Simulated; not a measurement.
# RhI3 (ReO3 type): one cell under locks on the spin, part 3 of 3

Task: run RhI3 (ReO3 type) at one cell with the spin set up in several ways. Cell and atoms stay fixed. This structure was made by substitution into a known type, so it needn't be the compound's stable form.

DFT PBEsol+U (U = 2 eV, J = 0.9 eV on Rh d), plane waves, PAW. Earlier steps stand in the parts before.

### Step 4. No spin polarisation

The input, input.yaml:

```yaml
crystal:
  lattice:
    - [5.76794813, 0.0, 5.76794813]
    - [0.0, 5.76794813, 5.76794813]
    - [0.0, 0.0, 11.53589626]
  atoms:
    - { symbol: Rh, position: [0.0, 0.0, 0.0] }
    - { symbol: I, position: [0.5, 0.0, 0.75] }
    - { symbol: I, position: [0.0, 0.0, 0.25] }
    - { symbol: I, position: [0.0, 0.5, 0.75] }
    - { symbol: Rh, position: [0.0, 0.0, 0.5] }
    - { symbol: I, position: [0.5, 0.0, 0.25] }
    - { symbol: I, position: [0.0, 0.0, 0.75] }
    - { symbol: I, position: [0.0, 0.5, 0.25] }
basis:
  ecutwfc: 420
  ecutrho_ratio: 4
kpoints:
  mp_grid: { grid: [4, 4, 4] }
hamiltonian:
  xc: pbesol
  hubbard:
    sites:
      - { site: 0, l: d, u: 2.0, j: 0.9 }
      - { site: 4, l: d, u: 2.0, j: 0.9 }
scf:
  occupations: { method: gaussian, width: 0.05 }
  lower_state_search: "off"
  max_iter: 150
output:
  forces: true
  stress: true
  eigenvalues: true
  populations: true
  hubbard: { sites: [{ site: 0, l: d }, { site: 4, l: d }] }
```

Command:

```sh
$ dft run input.yaml --threads 4 --pin off --max-ram 6144MiB --backend cpu --events-out ev --progress --plain --runs-dir out
```

Standard output, shortened:

```text
Warning: RAYON_NUM_THREADS=4 ignored (pool sized by the plan → 4); use --threads N
Rh: projections on atomic orbitals take those of the free atom [Ar 3d10] 4s2 4p6 4d8 5s1, of charge +0.00 (hamiltonian.pseudopotentials.projection_atoms); the dataset's partial waves leave at most 8.9e-6 of an orbital's norm unspanned inside its sphere
[...]
  Rh0 d_4D: site group Oh (m-3m)
  Rh0 d_4D -      Tr n = 4.1436  λ = 0.618 0.618 0.969 0.969 0.969  [2× z2 0.50 (Eg 1.00) Eg(1.00) | 3× xz 0.33 (T2g 1.00) T2g(1.00)]
  Rh4 d_4D: site group Oh (m-3m)
  Rh4 d_4D -      Tr n = 4.1436  λ = 0.618 0.618 0.969 0.969 0.969  [2× z2 0.50 (Eg 1.00) Eg(1.00) | 3× xz 0.33 (T2g 1.00) T2g(1.00)]
  Tr n, λ and their labels are of the run-group-symmetrised matrices; stabiliser: 192 of 192 elements of G0×{1,Θ} (closed), max defect 2.9e-15 at τ = 6.0e-3
```

It took 14 s on 4 threads of Arm Neoverse N1, shared host; peak memory 1.2 GiB.

It ends with no gap, pressure -5.2 GPa, no moment over 0.05 μB in any sphere, largest force component 0.00 eV/Å, 96 symmetry operations imposed.

The shells' filling, with natural orbitals sorted by occupation:

```tsv
shell	channel	electrons	over 0.8	0.2 to 0.8	under 0.2
Rh 4d (atom 1)	each spin	4.14	3	2	0
```

### Step 5. Total moment locked, 4.00 μB per cell

input.yaml, as its differences from that of step 4:

```diff
@@ -6,3 +6,3 @@
   atoms:
-    - { symbol: Rh, position: [0.0, 0.0, 0.0] }
+    - { symbol: Rh, position: [0.0, 0.0, 0.0], spin: 2.0 }
     - { symbol: I, position: [0.5, 0.0, 0.75] }
@@ -10,3 +10,3 @@
     - { symbol: I, position: [0.0, 0.5, 0.75] }
-    - { symbol: Rh, position: [0.0, 0.0, 0.5] }
+    - { symbol: Rh, position: [0.0, 0.0, 0.5], spin: 2.0 }
     - { symbol: I, position: [0.5, 0.0, 0.25] }
@@ -35 +35,5 @@
   hubbard: { sites: [{ site: 0, l: d }, { site: 4, l: d }] }
+magnetization:
+  spin_polarized: true
+  initial_magnetization: 4.0
+  spin_locking: { lock_magnetization: hard }
```

The lock stays on to the end, so the result is a constrained state.

Command:

```sh
$ dft run input.yaml --threads 4 --pin off --max-ram 6144MiB --backend cpu --events-out ev --progress --plain --runs-dir out
```

Standard output, shortened:

```text
Warning: output.stress: scf.convergence.dr2_threshold = 1e-7 eV (the SCF's general default) is looser than the 8e-10 eV advised for a printed stress (1e-10 eV for each atom of the cell: 8). What an SCF threshold leaves in a stress goes as its square root, and in the free energy as the [...]
Warning: RAYON_NUM_THREADS=4 ignored (pool sized by the plan → 4); use --threads N
[...]
  Rh0 d_4D up     Tr n = 4.5668  λ = 0.791 0.791 0.995 0.995 0.995  [2× z2 0.50 (Eg 1.00) Eg(1.00) | 3× xz 0.33 (T2g 1.00) T2g(1.00)]
  Rh0 d_4D dn     Tr n = 3.6637  λ = 0.555 0.555 0.851 0.851 0.851  [2× z2 0.50 (Eg 1.00) Eg(1.00) | 3× xz 0.33 (T2g 1.00) T2g(1.00)]
  Rh4 d_4D: site group Oh (m-3m)
  Rh4 d_4D up     Tr n = 4.5668  λ = 0.791 0.791 0.995 0.995 0.995  [2× z2 0.50 (Eg 1.00) Eg(1.00) | 3× xz 0.33 (T2g 1.00) T2g(1.00)]
  Rh4 d_4D dn     Tr n = 3.6637  λ = 0.555 0.555 0.851 0.851 0.851  [2× z2 0.50 (Eg 1.00) Eg(1.00) | 3× xz 0.33 (T2g 1.00) T2g(1.00)]
  Tr n, λ and their labels are of the run-group-symmetrised matrices; stabiliser: 96 of 192 elements of G0×{1,Θ} (closed), max defect 2.7e-15 at τ = 3.4e-4
```

Run time: 28 s. Hardware: 4 threads of Arm Neoverse N1, shared host; peak memory 1.4 GiB.

It ends with no gap, pressure -4.7 GPa, moments in spheres Rh 0.92; I 0.23 μB, largest force component 0.00 eV/Å, 96 symmetry operations imposed.

How the shells are filled (orbitals counted by the eigenvalues of the occupation matrices):

```tsv
shell	channel	electrons	over 0.8	0.2 to 0.8	under 0.2
Rh 4d (atom 1)	up	4.57	3	2	0
Rh 4d (atom 1)	down	3.66	3	2	0
```

### Step 6. Ferrimagnetic site moments held at first, then free

input.yaml, as its differences from that of step 5:

```diff
@@ -6,3 +6,3 @@
   atoms:
-    - { symbol: Rh, position: [0.0, 0.0, 0.0], spin: 2.0 }
+    - { symbol: Rh, position: [0.0, 0.0, 0.0], spin: 0.75 }
     - { symbol: I, position: [0.5, 0.0, 0.75] }
@@ -10,3 +10,3 @@
     - { symbol: I, position: [0.0, 0.5, 0.75] }
-    - { symbol: Rh, position: [0.0, 0.0, 0.5], spin: 2.0 }
+    - { symbol: Rh, position: [0.0, 0.0, 0.5], spin: -0.3 }
     - { symbol: I, position: [0.5, 0.0, 0.25] }
@@ -37,3 +37,2 @@
   spin_polarized: true
-  initial_magnetization: 4.0
-  spin_locking: { lock_magnetization: hard }
+  spin_locking: { lock_spins: true, n_iters: 12 }
```

The lock is temporary (n_iters 12) and is released on the way.

Command:

```sh
$ dft run input.yaml --threads 4 --pin off --max-ram 6144MiB --backend cpu --events-out ev --progress --plain --runs-dir out
```

Standard output, shortened:

```text
Warning: output.stress: scf.convergence.dr2_threshold = 1e-7 eV (the SCF's general default) is looser than the 8e-10 eV advised for a printed stress (1e-10 eV for each atom of the cell: 8). What an SCF threshold leaves in a stress goes as its square root, and in the free energy as the [...]
Warning: RAYON_NUM_THREADS=4 ignored (pool sized by the plan → 4); use --threads N
[...]
  Rh0 d_4D up     Tr n = 4.4951  λ = 0.756 0.756 0.994 0.994 0.994  [2× z2 0.50 (Eg 1.00) Eg(1.00) | 3× xz 0.33 (T2g 1.00) T2g(1.00)]
  Rh0 d_4D dn     Tr n = 3.7572  λ = 0.572 0.572 0.871 0.871 0.871  [2× z2 0.50 (Eg 1.00) Eg(1.00) | 3× xz 0.33 (T2g 1.00) T2g(1.00)]
  Rh4 d_4D: site group Oh (m-3m)
  Rh4 d_4D up     Tr n = 4.4950  λ = 0.756 0.756 0.994 0.994 0.994  [2× z2 0.50 (Eg 1.00) Eg(1.00) | 3× xz 0.33 (T2g 1.00) T2g(1.00)]
  Rh4 d_4D dn     Tr n = 3.7572  λ = 0.572 0.572 0.871 0.871 0.871  [2× z2 0.50 (Eg 1.00) Eg(1.00) | 3× xz 0.33 (T2g 1.00) T2g(1.00)]
  Tr n, λ and their labels are of the run-group-symmetrised matrices; stabiliser: 96 of 192 elements of G0×{1,Θ} (closed), max defect 2.3e-5 at τ = 7.4e-4
```

Run time: 58 s. Hardware: 4 threads of Arm Neoverse N1, shared host; peak memory 1.4 GiB.

It ends with no gap, pressure -4.9 GPa, moments in spheres Rh 0.75; I 0.21 μB, largest force component 0.00 eV/Å, 48 symmetry operations imposed. The opposed order was lost: the moments end parallel.

How the shells are filled (orbitals counted by the eigenvalues of the occupation matrices):

```tsv
shell	channel	electrons	over 0.8	0.2 to 0.8	under 0.2
Rh 4d (atom 1)	up	4.50	3	2	0
Rh 4d (atom 1)	down	3.76	3	2	0
```

Spin moments on the atoms, as numbers (put along z; the direction is arbitrary without spin–orbit coupling):

```tsv
atom	x (μB)	y (μB)	z (μB)
Rh1	0.00	0.00	0.75
I2	0.00	0.00	0.21
I3	0.00	0.00	0.21
I4	0.00	0.00	0.21
Rh5	0.00	0.00	0.75
I6	0.00	0.00	0.21
I7	0.00	0.00	0.21
I8	0.00	0.00	0.21
```

### Step 7. Site moments held (series factor 0.6; the input gives the size)

input.yaml, as its differences from that of step 6:

```diff
@@ -6,3 +6,3 @@
   atoms:
-    - { symbol: Rh, position: [0.0, 0.0, 0.0], spin: 0.75 }
+    - { symbol: Rh, position: [0.0, 0.0, 0.0], spin: 0.45 }
     - { symbol: I, position: [0.5, 0.0, 0.75] }
@@ -10,3 +10,3 @@
     - { symbol: I, position: [0.0, 0.5, 0.75] }
-    - { symbol: Rh, position: [0.0, 0.0, 0.5], spin: -0.3 }
+    - { symbol: Rh, position: [0.0, 0.0, 0.5], spin: 0.45 }
     - { symbol: I, position: [0.5, 0.0, 0.25] }
@@ -37,2 +37,2 @@
   spin_polarized: true
-  spin_locking: { lock_spins: true, n_iters: 12 }
+  spin_locking: { lock_spins: true }
```

The lock stays on to the end, so the result is a constrained state.

Command:

```sh
$ dft run input.yaml --threads 4 --pin off --max-ram 6144MiB --backend cpu --events-out ev --progress --plain --runs-dir out
```

Standard output, shortened:

```text
Warning: output.stress: scf.convergence.dr2_threshold = 1e-7 eV (the SCF's general default) is looser than the 8e-10 eV advised for a printed stress (1e-10 eV for each atom of the cell: 8). What an SCF threshold leaves in a stress goes as its square root, and in the free energy as the [...]
Warning: output.stress: the lock of the moments that magnetization.spin_locking holds to the close lets an SCF meet its threshold on dr2 anywhere within the lock's freeze window, and the stress can move with the moments there: no threshold on dr2 bounds that. The window is the square root [...]
Warning: RAYON_NUM_THREADS=4 ignored (pool sized by the plan → 4); use --threads N
[...]
  spilling = 0.002201 (of n_electrons = 136.000000)
--- Occupation matrices: 2 shells (run DFT+U table (all-electron-ortho-atomic); ε = 1.64e-3) ---
  Rh0 d_4D: site group Oh (m-3m)
  Rh0 d_4D up     Tr n = 4.3608  λ = 0.695 0.695 0.990 0.990 0.990  [2× z2 0.50 (Eg 1.00) Eg(1.00) | 3× xz 0.33 (T2g 1.00) T2g(1.00)]
  Rh0 d_4D dn     Tr n = 3.9164  λ = 0.606 0.606 0.901 0.901 0.901  [2× z2 0.50 (Eg 1.00) Eg(1.00) | 3× xz 0.33 (T2g 1.00) T2g(1.00)]
  Rh4 d_4D: site group Oh (m-3m)
  Rh4 d_4D up     Tr n = 4.3608  λ = 0.695 0.695 0.990 0.990 0.990  [2× z2 0.50 (Eg 1.00) Eg(1.00) | 3× xz 0.33 (T2g 1.00) T2g(1.00)]
  Rh4 d_4D dn     Tr n = 3.9164  λ = 0.606 0.606 0.901 0.901 0.901  [2× z2 0.50 (Eg 1.00) Eg(1.00) | 3× xz 0.33 (T2g 1.00) T2g(1.00)]
  Tr n, λ and their labels are of the run-group-symmetrised matrices; stabiliser: 96 of 192 elements of G0×{1,Θ} (closed), max defect 3.0e-15 at τ = 3.5e-4
```

Run time: 50 s. Hardware: 4 threads of Arm Neoverse N1, shared host; peak memory 1.4 GiB.

End state: no gap, pressure -5.1 GPa, moments in spheres Rh 0.45; I 0.18 μB, largest force component 0.00 eV/Å, 96 symmetry operations imposed.

How the shells are filled (orbitals counted by the eigenvalues of the occupation matrices):

```tsv
shell	channel	electrons	over 0.8	0.2 to 0.8	under 0.2
Rh 4d (atom 1)	up	4.36	3	2	0
Rh 4d (atom 1)	down	3.92	3	2	0
```

### Step 8. The states in order of energy

What follows sums up all 3 parts.

Energies count from the lowest free state and have the smearing extrapolated to zero; for held moments they are taken at the target, with the constraint's term.

| start | energy (meV/atom) | gap (eV) | pressure (GPa) | largest moment (μB) | SCF cycles | time |
| --- | --- | --- | --- | --- | --- | --- |
| ferromagnetic start, free, symmetry kept, no search | 0.0 | metal | -4.9 | 0.75 | 23 | 40 s |
| ferrimagnetic site moments held at first, then free | 0.0 | metal | -4.9 | 0.75 | 42 | 58 s |
| ferromagnetic start, free, natural orbitals of the symmetric run filled by rank | 2.3 | metal | -4.8 | 0.83 | 44 | 1.8 min |
| site moments held (series factor 0.6; the input gives the size) [held] | 3.5 | metal | -5.1 | 0.45 | 25 | 50 s |
| no spin polarisation | 6.8 | metal | -5.2 | 0.00 | 13 | 14 s |
| total moment locked, 4.00 μB per cell [held] | 12.5 | metal | -4.7 | 0.92 | 14 | 28 s |

The 3 free runs end at 2 energies more than 1 meV/atom apart (states closer than that can still differ), spread over 2 meV/atom; the lowest came from «ferromagnetic start, free, symmetry kept, no search» and 1 more start. Without spin polarisation the energy is 7 meV/atom higher. The cheapest of the held states, «site moments held (series factor 0.6; the input gives the size)», lies +4 meV/atom from the lowest free state; part of that can come from another filling of the orbitals. The lowest state found need not be the ground state, and the geometry wasn't relaxed for any of them.
